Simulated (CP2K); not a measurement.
**CH6GaN (SMILES [CH3][GaH][NH2]): PM3**

Aim: the energy change on altering one bond length of CH6GaN at PM3, from 2 runs. 

The results are computed with CP2K 2026.2.

## (1) The molecule

The species is CH6GaN (9 atoms), meant as a singlet with charge 0. As SMILES, `[CH3][GaH][NH2]`. The coordinates come from a PBE0-D4/def2-TZVP relaxation.

Bond lengths: C1–Ga2 1.962 Å, Ga2–N3 1.819 Å, C1–H4 1.093 Å, C1–H5 1.093 Å, C1–H6 1.091 Å, Ga2–H7 1.566 Å, N3–H8 1.006 Å, N3–H9 1.006 Å. Some angles: C1–Ga2–N3 118.1°, C1–Ga2–H7 126.4°, N3–Ga2–H7 115.5°, Ga2–C1–H4 110.4°, Ga2–C1–H5 110.5°, Ga2–C1–H6 111.7°, Ga2–N3–H8 124.0°, Ga2–N3–H9 124.3°, H4–C1–H5 107.2°, H4–C1–H6 108.5°.

## (2) Energy and gradient at PM3

File job.inp:

```
&global
   project job
   run_type ENERGY_FORCE
   print_level MEDIUM
&end

&force_eval
   method QS
   &dft
      &qs
         method PM3
         eps_default 1.0E-10
         &se
            &coulomb
               cutoff [angstrom] 50
               rc_range [angstrom] 0
            &end
            &exchange
               cutoff [angstrom] 50
               rc_range [angstrom] 0
            &end
         &end
      &end
      &poisson
         periodic NONE
         poisson_solver ANALYTIC
      &end
      &scf
         scf_guess ATOMIC
         eps_scf 1.0E-06
         max_scf 50
         &ot
            minimizer DIIS
            preconditioner FULL_ALL
         &end
         &outer_scf
            eps_scf 1.0E-06
            max_scf 10
         &end
      &end
      &print
         &moments
            periodic F
            reference COM
            max_moment 1
         &end
         &mo_cubes
            nlumo 5
            nhomo -1
            write_cube F
         &end
         &hirshfeld OFF
         &end
      &end
   &end
   &subsys
      &cell
         abc 10.6 11.2 12.2
         periodic NONE
      &end
      &coord
         C      4.725100     6.486900     4.892900
         Ga     5.517600     5.010300     5.913300
         N      4.936000     4.734600     7.614500
         H      4.248200     6.110500     3.984600
         H      5.497600     7.194400     4.582100
         H      3.977900     7.025700     5.477600
         H      6.622100     4.020900     5.409000
         H      5.280700     4.005600     8.215400
         H      4.232600     5.290900     8.069900
      &end
   &end
   &print
      &forces ON
      &end
   &end
&end
```

Run with:

```console
$ OMP_NUM_THREADS=1 cp2k.psmp job.inp > job.out
```

The log of the run:

```text
CP2K| version string:                                       CP2K version 2026.2
[...]
 GLOBAL| Method name                                                        CP2K
[...]
 GLOBAL| Run type                                                   ENERGY_FORCE
[...]
                             - Atoms:                                          9
[...]
                             - Spherical basis functions:                     18
[...]
 Number of electrons:                                                         18
[...]
     1 OT DIIS     0.15E+00    0.0     0.40619483       -12.7072382621 -1.27E+01
[...]
    10 OT DIIS     0.15E+00    0.0     0.00000065       -15.8596521201 -9.04E-11
  *** SCF run converged in    10 steps ***
  Core-core repulsion energy [eV]:                            766.71388266837346
  Core Hamiltonian energy [eV]:                              -632.55745442440832
  Two-electron integral energy [eV]:                        -1131.43901983210685
  Electronic energy [eV]:                                   -1198.27696434046175
  Total energy [eV]:                                         -431.56308167208829
  Atomic reference energy [eV]:                               433.31442855014689
  Heat of formation [kcal/mol]:                                40.38702165157426
[...]
 SE_DIPOLE| Moment [Debye]          0.48817553       0.00108205      -1.01423562
 SE_DIPOLE| Derivative [a.u.]       0.00000000       0.00000000       0.00000000
 *** WARNING in qs_scf_post_se.F:140 :: Printing of MO cube files not ***
 *** implemented for Semi-Empirical method.                           ***
 ENERGY| Total FORCE_EVAL ( QS ) energy [hartree]            -15.859652120141057
 FORCES| Atomic forces [hartree/bohr]
 FORCES|   Atom     x               y               z               |f|
 FORCES|      1  5.11272650E-03 -1.17033008E-02  1.03238528E-02   1.64222154E-02
 FORCES|      2 -2.97900692E-02  2.94809199E-02  8.58094514E-03   4.27809009E-02
 FORCES|      3  2.75028029E-03  2.96182776E-03 -1.09556568E-02   1.16774518E-02
 FORCES|      4  8.86044377E-04 -4.29259197E-03  2.79376273E-03   5.19774284E-03
 FORCES|      5  2.44483558E-03 -2.94660064E-03  3.51521309E-03   5.19773021E-03
 FORCES|      6  2.74518691E-03 -3.35715249E-03  3.70469987E-04   4.35244437E-03
 FORCES|      7  1.20858407E-02 -1.09602944E-02 -5.28971786E-03   1.71515804E-02
 FORCES|      8 -6.65643671E-03  1.07044406E-02 -5.53638617E-03   1.37675259E-02
 FORCES|      9  1.04215916E-02 -9.88724811E-03 -3.80248293E-03   1.48602195E-02
 FORCES| Sum     3.60822483E-16  1.38777878E-17  8.32667268E-17
 FORCES| Total atomic force                                       3.70565521E-16
[...]
```

It took 1.1 s on 1 thread of Arm Neoverse N1, shared host; peak memory 0.14 GiB.

## (3) The distorted shape, same level

File run.inp:

```
&global
    project run
    run_type ENERGY_FORCE
    print_level MEDIUM
&end global

&force_eval
    method QUICKSTEP
    &dft
        &qs
            method PM3
            eps_default 1.0E-10
            &se
                &coulomb
                    cutoff [angstrom] 50
                    rc_range [angstrom] 0
                &end coulomb
                &exchange
                    cutoff [angstrom] 50
                    rc_range [angstrom] 0
                &end exchange
            &end se
        &end qs
        &poisson
            periodic NONE
            poisson_solver ANALYTIC
        &end poisson
        &scf
            scf_guess ATOMIC
            eps_scf 1.0E-06
            max_scf 50
            &ot
                minimizer DIIS
                preconditioner FULL_ALL
            &end ot
            &outer_scf
                eps_scf 1.0E-06
                max_scf 10
            &end outer_scf
        &end scf
        &print
            &moments
                periodic F
                reference COM
                max_moment 1
            &end moments
            &mo_cubes
                nlumo 5
                nhomo -1
                write_cube F
            &end mo_cubes
            &hirshfeld OFF
            &end hirshfeld
        &end print
    &end dft
    &subsys
        &cell
            abc 10.6 11.2 12.1
            periodic NONE
        &end cell
        &coord
            C      4.725100     6.486900     4.797492
            Ga     5.517600     5.010300     5.817892
            N      4.936000     4.734600     7.519092
            H      4.295882     6.148134     3.980007
            H      5.497600     7.194400     4.486692
            H      3.977900     7.025700     5.382192
            H      6.622100     4.020900     5.313592
            H      5.280700     4.005600     8.119992
            H      4.232600     5.290900     7.974492
        &end coord
    &end subsys
    &print
        &forces ON
        &end forces
    &end print
&end force_eval
```

Run with:

```console
$ OMP_NUM_THREADS=1 cp2k.psmp -i run.inp > run.out 2>&1
```

The log of the run:

```text
CP2K| version string:                                       CP2K version 2026.2
[...]
 GLOBAL| Method name                                                        CP2K
[...]
 GLOBAL| Run type                                                   ENERGY_FORCE
[...]
                             - Atoms:                                          9
[...]
                             - Spherical basis functions:                     18
[...]
 Number of electrons:                                                         18
[...]
     1 OT DIIS     0.15E+00    0.0     0.41247943       -12.6479987101 -1.26E+01
[...]
    10 OT DIIS     0.15E+00    0.0     0.00000085       -15.8507493384 -9.27E-11
  *** SCF run converged in    10 steps ***
  Core-core repulsion energy [eV]:                            771.16753367381955
  Core Hamiltonian energy [eV]:                              -632.89103558433965
  Two-electron integral energy [eV]:                        -1139.19464550012458
  Electronic energy [eV]:                                   -1202.48835833440194
  Total energy [eV]:                                         -431.32082466058239
  Atomic reference energy [eV]:                               433.31442855014689
  Heat of formation [kcal/mol]:                                45.97360149564199
[...]
 SE_DIPOLE| Moment [Debye]          0.46961324      -0.00739020      -1.07800672
 SE_DIPOLE| Derivative [a.u.]       0.00000000       0.00000000       0.00000000
 *** WARNING in qs_scf_post_se.F:140 :: Printing of MO cube files not ***
 *** implemented for Semi-Empirical method.                           ***
 ENERGY| Total FORCE_EVAL ( QS ) energy [hartree]            -15.850749338414605
 FORCES| Atomic forces [hartree/bohr]
 FORCES|   Atom     x               y               z               |f|
 FORCES|      1  4.24492564E-02  1.84949993E-02  8.14432653E-02   9.36856970E-02
 FORCES|      2 -2.84661759E-02  2.85543931E-02  1.05876727E-02   4.16866327E-02
 FORCES|      3  2.67453027E-03  2.81288606E-03 -1.09254825E-02   1.15944646E-02
 FORCES|      4 -4.11595024E-02 -3.97743006E-02 -7.70515221E-02   9.59845649E-02
 FORCES|      5  6.35254324E-03  5.22391775E-04  5.64722399E-03   8.51579929E-03
 FORCES|      6  2.24003212E-03 -5.57199403E-04  4.93171465E-03   5.44518360E-03
 FORCES|      7  1.20791415E-02 -1.09523212E-02 -5.26105487E-03   1.71329419E-02
 FORCES|      8 -6.65175279E-03  1.07602119E-02 -5.55509702E-03   1.38161890E-02
 FORCES|      9  1.04819276E-02 -9.86106079E-03 -3.81672006E-03   1.48888777E-02
 FORCES| Sum     1.38777878E-16 -1.11022302E-16 -1.66533454E-16
 FORCES| Total atomic force                                       2.43554188E-16
[...]
```

Wall time 1.2 s (1 thread of Arm Neoverse N1, shared host); peak memory 0.14 GiB.

## (4) What came out

Level: PM3.

| quantity | value |
| --- | --- |
| first shape: total energy | -15.85965 Eh |
| first shape: dipole moment | 1.13 D |
| first shape: heat of formation at this unrelaxed shape | 40.4 kcal/mol |
| first shape: largest force on an atom | 2.200 eV/Å |
| distorted shape: total energy | -15.85075 Eh |
| distorted shape: dipole moment | 1.18 D |
| distorted shape: heat of formation at this unrelaxed shape | 46.0 kcal/mol |
| distorted shape: largest force on an atom | 4.936 eV/Å |
| energy change with the C1–H4 bond shortened from 1.093 to 0.983 Å | 0.242 eV |

With the C1–H4 bond shortened from 1.093 to 0.983 Å the energy rises by 0.24 eV (23.4 kJ/mol). The first shape isn't relaxed at this level, so the change isn't measured from a minimum. The largest force (first shape) is 2.20 eV/Å: the shape isn't a stationary point for this species at this level.
